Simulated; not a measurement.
# CH5BOSi: geometry optimisation

The task: find the minimum of CH5BOSi nearest to the start.

The runs use an electronic-structure code; RKS r2SCAN-D4/def2-SVP.

**1. The system as given**

9 atoms, charge 0, spin multiplicity 1.

Atoms are counted from 1 here; the program's logs count them from 0.

Bond lengths: B1–O2 1.366 Å, B1–Si4 2.036 Å, B1–H5 1.215 Å, O2–C3 1.472 Å, C3–Si4 1.950 Å, C3–H6 1.110 Å, C3–H7 1.110 Å, Si4–H8 1.507 Å, Si4–H9 1.507 Å. Angles: O2–B1–Si4 92.4°, O2–B1–H5 120.9°, Si4–B1–H5 146.7°, B1–O2–C3 105.7°, O2–C3–Si4 92.8°, O2–C3–H6 109.2°, O2–C3–H7 109.2°, Si4–C3–H6 117.8°, Si4–C3–H7 117.9°, H6–C3–H7 108.5°, B1–Si4–C3 69.2°, B1–Si4–H8 122.4°, B1–Si4–H9 121.9°, C3–Si4–H8 114.8°, C3–Si4–H9 114.5°, H8–Si4–H9 108.3°.

Coordinates:

```mol
CH5BOSi
  3D, bonds by distance, orders not assigned

  9  9  0  0  0  0  0  0  0  0999 V2000
   -0.8524    0.5154   -1.0295 B   0  0
    0.4760    0.8338   -1.0543 O   0  0
    1.0683    0.1621    0.1145 C   0  0
   -0.6410   -0.6002    0.6608 Si  0  0
   -1.6088    0.9300   -1.8845 H   0  0
    1.8596   -0.5360   -0.2288 H   0  0
    1.5332    0.9225    0.7757 H   0  0
   -0.6936   -2.1066    0.6466 H   0  0
   -1.1413   -0.1209    1.9996 H   0  0
  1  2  8  0
  1  4  8  0
  1  5  8  0
  2  3  8  0
  3  4  8  0
  3  6  8  0
  3  7  8  0
  4  8  8  0
  4  9  8  0
M  END
```

**2. Relaxation**

input.yaml reads:

```yaml
crystal:
  periodic: [false, false, false]
  atoms:
    - { symbol: B, position_ang: [-0.852429, 0.515353, -1.029484] }
    - { symbol: O, position_ang: [0.476034, 0.833759, -1.054333] }
    - { symbol: C, position_ang: [1.068272, 0.162137, 0.114506] }
    - { symbol: Si, position_ang: [-0.64104, -0.600203, 0.660825] }
    - { symbol: H, position_ang: [-1.608762, 0.929999, -1.88453] }
    - { symbol: H, position_ang: [1.859584, -0.536023, -0.228837] }
    - { symbol: H, position_ang: [1.533217, 0.922454, 0.775705] }
    - { symbol: H, position_ang: [-0.693591, -2.106566, 0.646565] }
    - { symbol: H, position_ang: [-1.141296, -0.120901, 1.999572] }
basis:
  gaussian: { orbitals: def2-SVP }
hamiltonian:
  xc: r2scan
  dispersion: d4
output:
  forces: true
relax:
  f_tol: 0.003
  max_steps: 120
```

Launch:

```
$ dft run input.yaml --threads 1 --pin off --max-ram 2560MiB --backend cpu --events-out ev --progress --plain --runs-dir out
```

The program printed:

```text
Warning: RAYON_NUM_THREADS=1 ignored (pool sized by the plan → 1); use --threads N
The last accepted step is kept in <dir> (removed where the run ends without a failure and the disk answers)
Engine: dft, aarch64-unknown-linux-gnu
Functional definition: r2SCAN
  parameter k0 = 0.174
  parameter k1 = 0.065
  parameter a1 = 4.9479
  exchange = r2scan_x(k0 = k0, k1 = k1, a1 = a1)
  correlation = r2scan_c
941 factors; their error is unknown
mean field evaluation 1: about -11706.5685 eV, gradient 4.1e1 eV
mean field evaluation 2: about -11693.9448 eV, gradient 8.5e1 eV
mean field evaluation 4: about -11710.5816 eV, gradient 5.7e0 eV
mean field evaluation 8: about -11710.6075 eV, gradient 1.9e-1 eV
mean field evaluation 16: about -11710.6075 eV, gradient 7.0e-6 eV
mean field -11710.60753409 eV, -430.3568891431 hartree, gradient 7.0e-6 eV, S^2 0.000000; 0 other end points of the search recorded, 0 dependent functions left out
the calculation of the forces begins
reference -11710.60754386 eV, -430.3568895018 hartree; 19, 19 occupied and 66, 66 virtual orbitals, 941 factors
relax step   1: F+E_penalty+E_count = -11710.64599164 eV  Δ(F+E_penalty+E_count) = +0.000e0 eV  max|allowed force component| = 2.594e-1 eV/Å  Δτ_max = 0.0000 Å  (27 SCF iters, accepted)
these checks for a lower state are left out or cut short: starts, cluster_reference, orbital_swaps, neighbouring_geometries, increment
941 factors; their error is unknown
mean field -11710.61457034 eV, -430.3571477204 hartree, gradient 2.3e-5 eV, S^2 0.000000; 0 other end points of the search recorded, 0 dependent functions left out
the calculation of the forces begins
reference -11710.61458008 eV, -430.3571480785 hartree; 19, 19 occupied and 66, 66 virtual orbitals, 941 factors
relax step   2: F+E_penalty+E_count = -11710.65304037 eV  Δ(F+E_penalty+E_count) = -7.049e-3 eV  max|allowed force component| = 1.106e-1 eV/Å  Δτ_max = 0.0109 Å  (31 SCF iters, accepted)
these checks for a lower state are left out or cut short: starts, cluster_reference, orbital_swaps, neighbouring_geometries, increment
941 factors; their error is unknown
mean field -11710.61509149 eV, -430.3571668723 hartree, gradient 2.2e-5 eV, S^2 0.000000; 0 other end points of the search recorded, 0 dependent functions left out
the calculation of the forces begins
reference -11710.61510122 eV, -430.3571672300 hartree; 19, 19 occupied and 66, 66 virtual orbitals, 941 factors
relax step   3: F+E_penalty+E_count = -11710.65356861 eV  Δ(F+E_penalty+E_count) = -5.282e-4 eV  max|allowed force component| = 4.636e-2 eV/Å  Δτ_max = 0.0073 Å  (31 SCF iters, accepted)
these checks for a lower state are left out or cut short: starts, cluster_reference, orbital_swaps, neighbouring_geometries, increment
941 factors; their error is unknown
mean field evaluation 32: about -11710.6701 eV, gradient 1.3e-3 eV
mean field -11710.61531736 eV, -430.3571751729 hartree, gradient 2.2e-5 eV, S^2 0.000000; 0 other end points of the search recorded, 0 dependent functions left out
the calculation of the forces begins
reference -11710.61532710 eV, -430.3571755306 hartree; 19, 19 occupied and 66, 66 virtual orbitals, 941 factors
relax step   4: F+E_penalty+E_count = -11710.65379440 eV  Δ(F+E_penalty+E_count) = -2.258e-4 eV  max|allowed force component| = 7.346e-3 eV/Å  Δτ_max = 0.0056 Å  (30 SCF iters, accepted)
these checks for a lower state are left out or cut short: starts, cluster_reference, orbital_swaps, neighbouring_geometries, increment
941 factors; their error is unknown
mean field -11710.61533154 eV, -430.3571756938 hartree, gradient 1.1e-5 eV, S^2 0.000000; 0 other end points of the search recorded, 0 dependent functions left out
the calculation of the forces begins
reference -11710.61534127 eV, -430.3571760515 hartree; 19, 19 occupied and 66, 66 virtual orbitals, 941 factors
relax step   5: F+E_penalty+E_count = -11710.65380800 eV  Δ(F+E_penalty+E_count) = -1.360e-5 eV  max|allowed force component| = 3.088e-3 eV/Å  Δτ_max = 0.0011 Å  (22 SCF iters, accepted)
these checks for a lower state are left out or cut short: starts, cluster_reference, orbital_swaps, neighbouring_geometries, increment
941 factors; their error is unknown
mean field -11710.61533421 eV, -430.3571757920 hartree, gradient 1.1e-5 eV, S^2 0.000000; 0 other end points of the search recorded, 0 dependent functions left out
the calculation of the forces begins
reference -11710.61534394 eV, -430.3571761497 hartree; 19, 19 occupied and 66, 66 virtual orbitals, 941 factors
relax step   6: F+E_penalty+E_count = -11710.65381073 eV  Δ(F+E_penalty+E_count) = -2.728e-6 eV  max|allowed force component| = 8.088e-4 eV/Å  Δτ_max = 0.0014 Å  (23 SCF iters, accepted)
941 factors; their error is unknown
mean field evaluation 64: about -11710.6153 eV, gradient 2.0e-4 eV
mean field -11710.61533421 eV, -430.3571757920 hartree, gradient 1.1e-5 eV, S^2 0.000000; 1 other end points of the search recorded, 0 dependent functions left out
the calculation of the forces begins
reference -11710.61534394 eV, -430.3571761497 hartree; 19, 19 occupied and 66, 66 virtual orbitals, 941 factors
Total energy: -11710.65382046 eV, -430.3585901357 hartree
Atom 0 at    -0.850698     0.513847    -1.028408 Å, force     0.000185    -0.000549     0.000809 eV/Å
Atom 1 at     0.471774     0.826329    -1.049341 Å, force    -0.000437     0.000175    -0.000566 eV/Å
Atom 2 at     1.063312     0.157848     0.118735 Å, force     0.000346    -0.000170     0.000508 eV/Å
Atom 3 at    -0.637099    -0.596536     0.660459 Å, force     0.000510     0.000101    -0.000028 eV/Å
Atom 4 at    -1.600796     0.927385    -1.877494 Å, force     0.000357     0.000441    -0.000501 eV/Å
Atom 5 at     1.851065    -0.531524    -0.225559 Å, force    -0.000279     0.000007    -0.000114 eV/Å
Atom 6 at     1.525008     0.918084     0.769274 Å, force    -0.000310     0.000283    -0.000314 eV/Å
Atom 7 at    -0.689722    -2.091899     0.641553 Å, force    -0.000297    -0.000132    -0.000047 eV/Å
Atom 8 at    -1.132855    -0.123524     1.990771 Å, force    -0.000075    -0.000156     0.000254 eV/Å
Dipole moment:     0.108596    -0.123145     0.214923 e Å
```

It took 27 s on 1 thread of Arm Neoverse V2, shared host; peak memory 0.16 GiB.

Energy and force along the way:

```csv
step,energy from step 1 (eV),largest force component (eV/Å)
1,0.0000,0.2594
2,-0.0070,0.1106
3,-0.0076,0.0464
4,-0.0078,0.0073
5,-0.0078,0.0031
6,-0.0078,0.0008
```

Bond lengths before and after, largest changes first:

```csv
bond,before (Å),after (Å),change (Å)
C3–Si4,1.950,1.938,-0.012
Si4–H9,1.507,1.496,-0.011
Si4–H8,1.507,1.496,-0.011
B1–H5,1.215,1.206,-0.008
C3–H6,1.110,1.102,-0.008
C3–H7,1.110,1.102,-0.008
B1–O2,1.366,1.359,-0.007
B1–Si4,2.036,2.032,-0.004
```

**3. What came out**

```
             quantity      value
        energy gained  0.0078 eV
root mean square move    0.010 Å
        dipole moment     1.30 D
```

Bond lengths: B1–O2 1.359 Å, B1–Si4 2.032 Å, B1–H5 1.206 Å, O2–C3 1.470 Å, C3–Si4 1.938 Å, C3–H6 1.102 Å, C3–H7 1.102 Å, Si4–H8 1.496 Å, Si4–H9 1.496 Å. Angles: O2–B1–Si4 92.1°, O2–B1–H5 121.0°, Si4–B1–H5 146.9°, B1–O2–C3 105.9°, O2–C3–Si4 92.6°, O2–C3–H6 108.9°, O2–C3–H7 108.9°, Si4–C3–H6 118.1°, Si4–C3–H7 118.1°, H6–C3–H7 108.5°, B1–Si4–C3 69.3°, B1–Si4–H8 122.1°, B1–Si4–H9 122.1°, C3–Si4–H8 114.6°, C3–Si4–H9 114.6°, H8–Si4–H9 108.4°. No frequencies were computed here.
